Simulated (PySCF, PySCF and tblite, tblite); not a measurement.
# C₇H₁₀F₂O: conformers and averaged spectra, part 2 of 3

PySCF and tblite. Atoms count from 0.

## Step 6: Shieldings, conformer 2: PBE0/pcSseg-1

Job settings and geometry (Å):

```
{"job": {"xc": "PBE0", "basis": "pcSseg-1", "kind": "nmr", "pop": false}, "charge": 0, "multiplicity": 1}
O      3.141395    -0.104675    -0.534529
C      2.048977    -0.064703    -0.032472
C      1.343338     1.229936     0.307216
C     -0.078137     1.252354    -0.255612
C     -0.860769     0.030437     0.223849
C     -2.285133     0.069532    -0.319391
F     -3.005079    -0.986174     0.133992
F     -2.937342     1.177002     0.112405
C     -0.157481    -1.248609    -0.228694
C      1.262937    -1.304438     0.334446
H      1.922768     2.067900    -0.082122
H      1.306258     1.314724     1.396190
H     -0.034837     1.248625    -1.347556
H     -0.581451     2.168613     0.057849
H     -0.932095     0.044396     1.317217
H     -2.334684     0.060011    -1.419461
H     -0.717898    -2.124169     0.103585
H     -0.114915    -1.271047    -1.320388
H      1.221280    -1.363373     1.424949
H      1.787720    -2.185663    -0.036421
```

Output:

```text
coarse grid: 17064 points
cycle   1  E = -546.7702853063  dE =  1.513e+00  |g| = 9.977e-01  |ddm| = 3.951e+00
cycle   2  E = -546.3802433086  dE =  3.900e-01  |g| = 1.780e+00  |ddm| = 2.477e+00
cycle   3  E = -546.9429523802  dE = -5.627e-01  |g| = 2.575e-01  |ddm| = 1.905e+00
cycle   4  E = -546.9555566819  dE = -1.260e-02  |g| = 8.156e-02  |ddm| = 2.348e-01
cycle   5  E = -546.9566902670  dE = -1.134e-03  |g| = 1.737e-02  |ddm| = 6.671e-02
cycle   6  E = -546.9567443499  dE = -5.408e-05  |g| = 6.487e-03  |ddm| = 1.709e-02
cycle   7  E = -546.9567522272  dE = -7.877e-06  |g| = 1.247e-03  |ddm| = 5.845e-03
final grid: 166592 points
cycle   8  E = -547.0416519655  dE = -5.332e-05  |g| = 1.536e-02  |ddm| = 3.860e-02
cycle   9  E = -547.0415349566  dE =  1.170e-04  |g| = 2.923e-02  |ddm| = 3.366e-02
cycle  10  E = -547.0416984424  dE = -1.635e-04  |g| = 2.803e-03  |ddm| = 2.336e-02
cycle  11  E = -547.0416999995  dE = -1.557e-06  |g| = 4.401e-04  |ddm| = 2.196e-03
cycle  12  E = -547.0417000281  dE = -2.864e-08  |g| = 1.675e-04  |ddm| = 5.078e-04
cycle  13  E = -547.0417000323  dE = -4.172e-09  |g| = 3.862e-05  |ddm| = 1.319e-04
cycle  14  E = -547.0417000326  dE = -2.783e-10  |g| = 1.049e-05  |ddm| = 3.865e-05
converged SCF energy = -547.0417000326

GIAO shielding tensors (ppm)
atom      isotropic    diamagn.    paramagn.     s11        s22        s33       span
  0 O     -350.056     394.803    -744.860   -944.152   -417.715    311.699   1255.851
  1 C      -25.426     247.951    -273.377   -109.856    -72.693    106.272    216.128
  2 C      143.537     250.065    -106.528    131.222    133.537    165.852     34.630
  3 C      155.540     248.627     -93.087    143.920    152.254    170.447     26.527
  4 C      141.042     250.511    -109.469    130.857    135.083    157.185     26.328
  5 C       60.658     241.352    -180.694     40.065     70.124     71.786     31.721
  6 F      313.033     471.339    -158.306    219.239    338.891    380.970    161.731
  7 F      313.037     471.329    -158.292    219.294    338.903    380.913    161.618
  8 C      155.550     248.634     -93.084    143.925    152.269    170.456     26.531
  9 C      143.543     250.058    -106.514    131.224    133.547    165.859     34.636
 10 H       29.315      29.650      -0.335     25.184     27.770     34.989      9.805
 11 H       29.397      30.079      -0.682     26.587     27.592     34.010      7.423
 12 H       30.413      31.745      -1.332     26.426     29.581     35.232      8.806
 13 H       29.401      30.782      -1.381     23.580     29.384     35.240     11.660
 14 H       29.742      32.600      -2.858     27.703     28.580     32.944      5.242
 15 H       25.956      28.649      -2.693     24.574     24.858     28.437      3.863
 16 H       29.402      30.787      -1.386     23.578     29.388     35.239     11.661
 17 H       30.415      31.751      -1.336     26.429     29.583     35.233      8.804
 18 H       29.397      30.079      -0.682     26.587     27.592     34.011      7.424
 19 H       29.315      29.651      -0.336     25.184     27.770     34.990      9.806
```

It took 38 s on 1 thread of Arm Neoverse V2, shared host; peak memory 0.99 GiB.

This run: HOMO -7.23 eV, LUMO -0.65 eV; dipole 0.86 D.

## Step 7: Shieldings, conformer 3: PBE0/pcSseg-1

Job settings and geometry (Å):

```
{"job": {"xc": "PBE0", "basis": "pcSseg-1", "kind": "nmr", "pop": false}, "charge": 0, "multiplicity": 1}
O     -2.808956     1.260579     0.046594
C     -1.701591     0.823686    -0.127381
C     -1.437243    -0.562008    -0.672076
C     -0.465329    -1.338188     0.220320
C      0.827333    -0.566564     0.493488
C      1.703760    -0.483314    -0.755118
F      2.877620     0.134389    -0.471691
F      2.031328    -1.725800    -1.189500
C      0.518068     0.822938     1.054445
C     -0.446771     1.614322     0.167706
H     -1.025417    -0.459699    -1.678662
H     -2.382956    -1.100284    -0.750173
H     -0.232949    -2.298805    -0.242922
H     -0.951185    -1.538148     1.177194
H      1.417369    -1.120275     1.233166
H      1.250557     0.050321    -1.603286
H      0.067030     0.699794     2.040931
H      1.444369     1.386750     1.179236
H     -0.721791     2.549641     0.657466
H      0.031607     1.861345    -0.782772
```

Output:

```text
coarse grid: 17064 points
cycle   1  E = -546.7654542383  dE =  1.511e+00  |g| = 1.002e+00  |ddm| = 3.935e+00
cycle   2  E = -546.3568294209  dE =  4.086e-01  |g| = 1.809e+00  |ddm| = 2.543e+00
cycle   3  E = -546.9391123682  dE = -5.823e-01  |g| = 2.603e-01  |ddm| = 1.976e+00
cycle   4  E = -546.9521789433  dE = -1.307e-02  |g| = 8.033e-02  |ddm| = 2.348e-01
cycle   5  E = -546.9532612812  dE = -1.082e-03  |g| = 1.834e-02  |ddm| = 6.475e-02
cycle   6  E = -546.9533209700  dE = -5.969e-05  |g| = 6.441e-03  |ddm| = 1.758e-02
cycle   7  E = -546.9533286324  dE = -7.662e-06  |g| = 1.220e-03  |ddm| = 5.791e-03
final grid: 166592 points
cycle   8  E = -547.0392107623  dE = -5.383e-05  |g| = 1.477e-02  |ddm| = 3.719e-02
cycle   9  E = -547.0391025940  dE =  1.082e-04  |g| = 2.809e-02  |ddm| = 3.204e-02
cycle  10  E = -547.0392539587  dE = -1.514e-04  |g| = 2.713e-03  |ddm| = 2.235e-02
cycle  11  E = -547.0392554162  dE = -1.458e-06  |g| = 4.633e-04  |ddm| = 2.222e-03
cycle  12  E = -547.0392554501  dE = -3.389e-08  |g| = 1.627e-04  |ddm| = 5.188e-04
cycle  13  E = -547.0392554539  dE = -3.838e-09  |g| = 4.367e-05  |ddm| = 1.270e-04
cycle  14  E = -547.0392554543  dE = -3.513e-10  |g| = 9.016e-06  |ddm| = 4.076e-05
converged SCF energy = -547.0392554543

GIAO shielding tensors (ppm)
atom      isotropic    diamagn.    paramagn.     s11        s22        s33       span
  0 O     -349.036     394.890    -743.926   -935.580   -420.070    308.543   1244.123
  1 C      -25.239     248.123    -273.362   -109.649    -72.990    106.922    216.571
  2 C      146.403     251.089    -104.685    130.731    132.633    175.845     45.114
  3 C      156.920     247.217     -90.297    143.043    155.344    172.374     29.331
  4 C      146.141     250.136    -103.995    137.631    138.170    162.621     24.990
  5 C       65.060     244.638    -179.578     39.254     68.228     87.699     48.445
  6 F      319.686     471.637    -151.951    220.263    343.051    395.743    175.481
  7 F      319.693     471.638    -151.945    220.263    343.044    395.771    175.508
  8 C      156.905     247.227     -90.322    143.032    155.318    172.365     29.333
  9 C      146.392     251.085    -104.692    130.722    132.615    175.841     45.119
 10 H       29.343      30.540      -1.197     26.035     28.609     33.384      7.349
 11 H       29.456      29.735      -0.279     25.275     27.887     35.206      9.931
 12 H       29.278      30.250      -0.973     24.275     28.506     35.053     10.778
 13 H       29.864      30.827      -0.964     25.261     28.399     35.931     10.670
 14 H       29.671      31.088      -1.417     27.056     27.449     34.507      7.450
 15 H       25.116      29.710      -4.594     23.731     24.866     26.752      3.021
 16 H       29.862      30.827      -0.965     25.261     28.397     35.929     10.668
 17 H       29.276      30.252      -0.976     24.274     28.506     35.049     10.775
 18 H       29.455      29.733      -0.278     25.274     27.886     35.205      9.931
 19 H       29.343      30.541      -1.199     26.035     28.611     33.381      7.346
```

Run time: 39 s. Hardware: 1 thread of Arm Neoverse V2, shared host; peak memory 1.2 GiB.

This run: HOMO -7.26 eV, LUMO -0.64 eV; dipole 0.96 D.

## Step 8: Shieldings, conformer 4: PBE0/pcSseg-1

Job settings and geometry (Å):

```
{"job": {"xc": "PBE0", "basis": "pcSseg-1", "kind": "nmr", "pop": false}, "charge": 0, "multiplicity": 1}
O     -3.232091     0.184367     0.120179
C     -2.037683     0.065750     0.034748
C     -1.099899     1.237946    -0.151583
C      0.114482     0.845389    -0.988017
C      0.945899    -0.262276    -0.319735
C      2.105922     0.346532     0.463288
F      2.833793    -0.617563     1.078595
F      2.965052     0.991290    -0.364440
C      0.093721    -1.125070     0.622216
C     -1.331118    -1.269032     0.100516
H     -0.790685     1.573251     0.842023
H     -1.644625     2.060678    -0.616743
H      0.743167     1.719768    -1.164949
H     -0.233161     0.497260    -1.961719
H      1.392091    -0.893368    -1.094778
H      1.787456     1.065383     1.234846
H      0.552565    -2.107819     0.734829
H      0.063479    -0.667284     1.613910
H     -1.321216    -1.685127    -0.910710
H     -1.912298    -1.949398     0.724488
```

Output:

```text
coarse grid: 17064 points
cycle   1  E = -546.7617706169  dE =  1.518e+00  |g| = 1.004e+00  |ddm| = 3.980e+00
cycle   2  E = -546.3576267842  dE =  4.041e-01  |g| = 1.803e+00  |ddm| = 2.600e+00
cycle   3  E = -546.9359623469  dE = -5.783e-01  |g| = 2.640e-01  |ddm| = 2.020e+00
cycle   4  E = -546.9493294369  dE = -1.337e-02  |g| = 8.084e-02  |ddm| = 2.423e-01
cycle   5  E = -546.9504331450  dE = -1.104e-03  |g| = 1.796e-02  |ddm| = 6.832e-02
cycle   6  E = -546.9504909551  dE = -5.781e-05  |g| = 6.522e-03  |ddm| = 1.741e-02
cycle   7  E = -546.9504988602  dE = -7.905e-06  |g| = 1.254e-03  |ddm| = 5.808e-03
final grid: 166592 points
cycle   8  E = -547.0364075153  dE = -6.430e-05  |g| = 1.479e-02  |ddm| = 4.264e-02
cycle   9  E = -547.0363005795  dE =  1.069e-04  |g| = 2.799e-02  |ddm| = 3.304e-02
cycle  10  E = -547.0364507635  dE = -1.502e-04  |g| = 2.761e-03  |ddm| = 2.317e-02
cycle  11  E = -547.0364522612  dE = -1.498e-06  |g| = 4.896e-04  |ddm| = 2.230e-03
cycle  12  E = -547.0364522996  dE = -3.839e-08  |g| = 1.697e-04  |ddm| = 5.582e-04
cycle  13  E = -547.0364523038  dE = -4.231e-09  |g| = 4.498e-05  |ddm| = 1.396e-04
cycle  14  E = -547.0364523042  dE = -3.690e-10  |g| = 1.029e-05  |ddm| = 4.353e-05
converged SCF energy = -547.0364523042

GIAO shielding tensors (ppm)
atom      isotropic    diamagn.    paramagn.     s11        s22        s33       span
  0 O     -347.785     394.452    -742.237   -949.428   -427.772    333.846   1283.275
  1 C      -27.599     248.778    -276.377   -110.625    -69.984     97.812    208.437
  2 C      149.623     251.027    -101.404    137.011    139.174    172.684     35.673
  3 C      165.411     248.223     -82.812    153.230    165.647    177.355     24.125
  4 C      147.647     249.724    -102.078    136.255    142.970    163.715     27.460
  5 C       61.499     243.906    -182.407     40.384     71.072     73.041     32.656
  6 F      317.238     471.523    -154.285    220.096    341.365    390.252    170.156
  7 F      309.411     471.324    -161.912    218.963    341.734    367.538    148.575
  8 C      163.978     248.659     -84.681    152.989    165.874    173.072     20.083
  9 C      148.160     251.036    -102.876    136.780    139.616    168.085     31.305
 10 H       29.548      30.723      -1.175     25.784     28.809     34.050      8.266
 11 H       29.557      29.660      -0.103     24.735     28.435     35.501     10.766
 12 H       29.671      30.731      -1.060     23.943     29.780     35.289     11.345
 13 H       29.924      31.205      -1.282     25.249     27.921     36.601     11.352
 14 H       29.436      31.605      -2.170     26.766     27.529     34.012      7.247
 15 H       25.830      29.357      -3.527     24.314     25.302     27.874      3.559
 16 H       29.538      30.416      -0.878     23.656     28.978     35.981     12.325
 17 H       30.333      31.601      -1.269     26.182     29.411     35.405      9.224
 18 H       29.470      30.102      -0.632     25.828     27.846     34.736      8.909
 19 H       29.346      29.339       0.007     24.477     28.303     35.259     10.782
```

It took 38 s on 1 thread of Arm Neoverse V2, shared host; peak memory 0.99 GiB.

In short: HOMO -7.25 eV, LUMO -0.59 eV; dipole 0.86 D.

## Step 9: Shieldings, conformer 5: PBE0/pcSseg-1

Job settings and geometry (Å):

```
{"job": {"xc": "PBE0", "basis": "pcSseg-1", "kind": "nmr", "pop": false}, "charge": 0, "multiplicity": 1}
O     -3.016968     0.297050    -0.568524
C     -1.826373     0.129235    -0.512172
C     -1.190022    -1.185323    -0.132078
C     -0.156537    -1.013311     0.984368
C      0.869131     0.089394     0.698776
C      1.925188    -0.331241    -0.324736
F      2.637312    -1.385553     0.147903
F      1.414287    -0.740233    -1.510837
C      0.173385     1.395989     0.311231
C     -0.823542     1.214474    -0.835336
H     -0.713648    -1.590465    -1.026828
H     -1.965582    -1.883952     0.185503
H      0.362529    -1.959686     1.148507
H     -0.678886    -0.755234     1.908113
H      1.445187     0.261436     1.616319
H      2.640477     0.478801    -0.542266
H     -0.364560     1.766859     1.186082
H      0.916165     2.148152     0.035199
H     -1.352402     2.149918    -1.023947
H     -0.300290     0.924367    -1.748314
```

Output:

```text
coarse grid: 17064 points
cycle   1  E = -546.7694662189  dE =  1.508e+00  |g| = 9.948e-01  |ddm| = 3.940e+00
cycle   2  E = -546.3832669740  dE =  3.862e-01  |g| = 1.772e+00  |ddm| = 2.495e+00
cycle   3  E = -546.9405797387  dE = -5.573e-01  |g| = 2.592e-01  |ddm| = 1.933e+00
cycle   4  E = -546.9535345614  dE = -1.295e-02  |g| = 8.009e-02  |ddm| = 2.371e-01
cycle   5  E = -546.9546070286  dE = -1.072e-03  |g| = 1.846e-02  |ddm| = 6.552e-02
cycle   6  E = -546.9546665447  dE = -5.952e-05  |g| = 6.319e-03  |ddm| = 1.723e-02
cycle   7  E = -546.9546737507  dE = -7.206e-06  |g| = 1.194e-03  |ddm| = 5.563e-03
final grid: 166592 points
cycle   8  E = -547.0399602250  dE = -4.660e-05  |g| = 1.506e-02  |ddm| = 3.415e-02
cycle   9  E = -547.0398468334  dE =  1.134e-04  |g| = 2.870e-02  |ddm| = 3.279e-02
cycle  10  E = -547.0400054950  dE = -1.587e-04  |g| = 2.746e-03  |ddm| = 2.286e-02
cycle  11  E = -547.0400070096  dE = -1.515e-06  |g| = 4.482e-04  |ddm| = 2.249e-03
cycle  12  E = -547.0400070407  dE = -3.116e-08  |g| = 1.535e-04  |ddm| = 4.717e-04
cycle  13  E = -547.0400070440  dE = -3.229e-09  |g| = 4.500e-05  |ddm| = 1.198e-04
cycle  14  E = -547.0400070443  dE = -3.552e-10  |g| = 8.801e-06  |ddm| = 4.233e-05
converged SCF energy = -547.0400070443

GIAO shielding tensors (ppm)
atom      isotropic    diamagn.    paramagn.     s11        s22        s33       span
  0 O     -343.918     395.060    -738.979   -928.096   -414.282    310.623   1238.719
  1 C      -26.265     248.128    -274.392   -110.219    -75.839    107.264    217.483
  2 C      144.141     250.393    -106.252    131.432    132.468    168.523     37.091
  3 C      159.172     246.523     -87.351    142.776    161.719    173.021     30.245
  4 C      146.549     250.533    -103.984    134.223    143.851    161.573     27.349
  5 C       59.676     237.916    -178.241     40.608     67.160     71.259     30.651
  6 F      303.176     472.137    -168.961    184.017    330.926    394.584    210.567
  7 F      313.521     475.931    -162.410    214.657    329.623    396.283    181.626
  8 C      155.531     247.337     -91.807    141.427    154.364    170.801     29.374
  9 C      145.690     251.027    -105.337    132.085    133.153    171.833     39.748
 10 H       28.767      30.091      -1.324     24.759     29.565     31.977      7.218
 11 H       29.521      29.727      -0.206     25.410     27.860     35.294      9.883
 12 H       29.011      29.990      -0.979     24.271     28.075     34.689     10.418
 13 H       29.923      30.760      -0.837     25.105     28.314     36.349     11.243
 14 H       29.822      31.545      -1.722     26.224     27.854     35.389      9.165
 15 H       25.310      28.037      -2.727     22.824     24.177     28.929      6.104
 16 H       29.724      30.902      -1.178     25.268     28.151     35.754     10.487
 17 H       29.624      30.651      -1.027     24.860     28.008     36.003     11.142
 18 H       29.561      29.871      -0.310     25.470     27.900     35.314      9.845
 19 H       28.953      30.385      -1.432     24.944     29.704     32.210      7.266
```

Wall time 39 s (1 thread of Arm Neoverse V2, shared host); peak memory 1 GiB.

Key values: HOMO -7.06 eV, LUMO -0.42 eV; dipole 3.16 D.

## Step 10: Shieldings, conformer 6: PBE0/pcSseg-1

Job settings and geometry (Å):

```
{"job": {"xc": "PBE0", "basis": "pcSseg-1", "kind": "nmr", "pop": false}, "charge": 0, "multiplicity": 1}
O     -3.155035    -0.242235    -0.690311
C     -1.995167    -0.119361    -0.392081
C     -0.985612    -1.235549    -0.497451
C      0.080044    -1.125683     0.588884
C      0.880196     0.185580     0.488175
C      2.187759    -0.030262    -0.271930
F      2.990513    -0.905917     0.381493
F      1.967867    -0.568480    -1.496931
C      0.070756     1.294333    -0.199510
C     -1.413082     1.177287     0.129084
H     -0.522184    -1.172932    -1.485630
H     -1.502263    -2.194641    -0.441109
H      0.762311    -1.974339     0.520223
H     -0.405682    -1.177637     1.564586
H      1.169859     0.503227     1.494714
H      2.759887     0.899737    -0.417734
H      0.444647     2.271806     0.110058
H      0.197369     1.218993    -1.281680
H     -1.561528     1.193134     1.212402
H     -1.975803     2.013618    -0.288003
```

Output:

```text
coarse grid: 17064 points
cycle   1  E = -546.7649453588  dE =  1.518e+00  |g| = 1.000e+00  |ddm| = 3.985e+00
cycle   2  E = -546.3683313945  dE =  3.966e-01  |g| = 1.789e+00  |ddm| = 2.598e+00
cycle   3  E = -546.9381407182  dE = -5.698e-01  |g| = 2.634e-01  |ddm| = 2.024e+00
cycle   4  E = -546.9514279395  dE = -1.329e-02  |g| = 8.130e-02  |ddm| = 2.447e-01
cycle   5  E = -546.9525475038  dE = -1.120e-03  |g| = 1.775e-02  |ddm| = 6.877e-02
cycle   6  E = -546.9526026859  dE = -5.518e-05  |g| = 6.493e-03  |ddm| = 1.685e-02
cycle   7  E = -546.9526103654  dE = -7.679e-06  |g| = 1.210e-03  |ddm| = 5.652e-03
final grid: 166592 points
cycle   8  E = -547.0376593887  dE = -6.754e-05  |g| = 1.444e-02  |ddm| = 4.495e-02
cycle   9  E = -547.0375570611  dE =  1.023e-04  |g| = 2.737e-02  |ddm| = 3.230e-02
cycle  10  E = -547.0377005640  dE = -1.435e-04  |g| = 2.674e-03  |ddm| = 2.263e-02
cycle  11  E = -547.0377019630  dE = -1.399e-06  |g| = 4.786e-04  |ddm| = 2.177e-03
cycle  12  E = -547.0377019989  dE = -3.591e-08  |g| = 1.603e-04  |ddm| = 5.090e-04
cycle  13  E = -547.0377020026  dE = -3.685e-09  |g| = 4.691e-05  |ddm| = 1.315e-04
cycle  14  E = -547.0377020030  dE = -4.006e-10  |g| = 9.232e-06  |ddm| = 4.517e-05
converged SCF energy = -547.0377020030

GIAO shielding tensors (ppm)
atom      isotropic    diamagn.    paramagn.     s11        s22        s33       span
  0 O     -345.367     394.554    -739.921   -944.123   -424.750    332.772   1276.894
  1 C      -28.034     248.730    -276.764   -111.145    -70.947     97.990    209.135
  2 C      147.155     250.535    -103.380    136.119    138.108    167.238     31.120
  3 C      167.150     247.911     -80.761    155.539    168.598    177.312     21.774
  4 C      147.546     249.539    -101.993    135.036    146.429    161.172     26.136
  5 C       62.447     239.479    -177.032     41.603     69.396     76.340     34.737
  6 F      310.273     472.086    -161.813    201.857    331.215    397.747    195.890
  7 F      331.177     475.439    -144.262    235.549    354.158    403.825    168.275
  8 C      164.084     249.465     -85.381    150.895    166.717    174.640     23.745
  9 C      147.781     250.831    -103.051    136.296    139.566    167.481     31.185
 10 H       29.123      30.301      -1.178     24.793     29.525     33.051      8.258
 11 H       29.459      29.587      -0.128     24.733     28.326     35.319     10.586
 12 H       29.246      30.453      -1.208     24.068     29.171     34.499     10.431
 13 H       30.101      31.272      -1.171     25.423     27.790     37.090     11.667
 14 H       29.610      32.025      -2.415     26.270     27.430     35.131      8.861
 15 H       25.551      27.820      -2.269     22.986     24.419     29.248      6.262
 16 H       29.800      30.735      -0.935     24.420     28.303     36.677     12.257
 17 H       29.981      31.585      -1.604     25.589     29.633     34.722      9.133
 18 H       29.462      30.191      -0.729     25.924     27.780     34.681      8.757
 19 H       29.359      29.401      -0.042     24.518     28.264     35.295     10.778
```

Run time: 39 s. Hardware: 1 thread of Arm Neoverse V2, shared host; peak memory 0.99 GiB.

Key values: HOMO -7.13 eV, LUMO -0.44 eV; dipole 3.11 D.

(Continued in part 3 of 3.)
